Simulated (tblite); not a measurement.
# C5H9BrOSi: the cost of one run

Computed with tblite 0.8.0 and PySCF 2.14.0, with density-fitted response routines of our own, on a single molecule in the gas phase. Atoms count from 0, in the outputs and in this text.

### 1 Starting geometry

17 atoms, charge 0, multiplicity 1; geometry from: force field or distance geometry start.

Bonds of the start (Å): C0–C1 1.32, C1–C2 1.51, C2–O3 1.23, C2–C4 1.51, C4–C5 1.52, C4–Si6 1.89, Si6–Br7 2.23, C0–H8 1.09, C0–H9 1.09, C1–H10 1.09, C4–H11 1.10, C5–H12 1.09, C5–H13 1.09, C5–H14 1.11, Si6–H15 1.50, Si6–H16 1.48.

### 2 Optimising the geometry with GFN2-xTB

What the job is given:

```
{"job": {"kind": "relax", "xc": "GFN2-xTB", "basis": "xTB"}, "charge": 0, "multiplicity": 1}
C     -3.094300     0.007300    -0.158700
C     -1.848900    -0.408800    -0.330600
C     -0.685200     0.366600     0.229800
O     -0.886300     1.396300     0.878500
C      0.696900    -0.183300    -0.033900
C      1.104500    -1.038700     1.157000
Si     1.915900     1.184400    -0.495600
Br     3.766900     0.231400    -1.284100
H     -3.933400    -0.561300    -0.551800
H     -3.335000     0.929400     0.378600
H     -1.629700    -1.334800    -0.852200
H      0.634300    -0.837300    -0.919800
H      2.067900    -1.529900     1.001100
H      0.370900    -1.820800     1.351800
H      1.192300    -0.428300     2.074800
H      2.293500     2.003300     0.697700
H      1.362700     2.036600    -1.572600
```

Started as:

```console
$ OMP_NUM_THREADS=1 python probes_run.py task.json out
```

One launch serves the whole session: the jobs run in the order shown.

**Question.** How long does this first job take on 1 thread of Arm Neoverse N1, shared host, and how much memory does it need?

About 1.6 s, with a peak of 0.18 GiB.
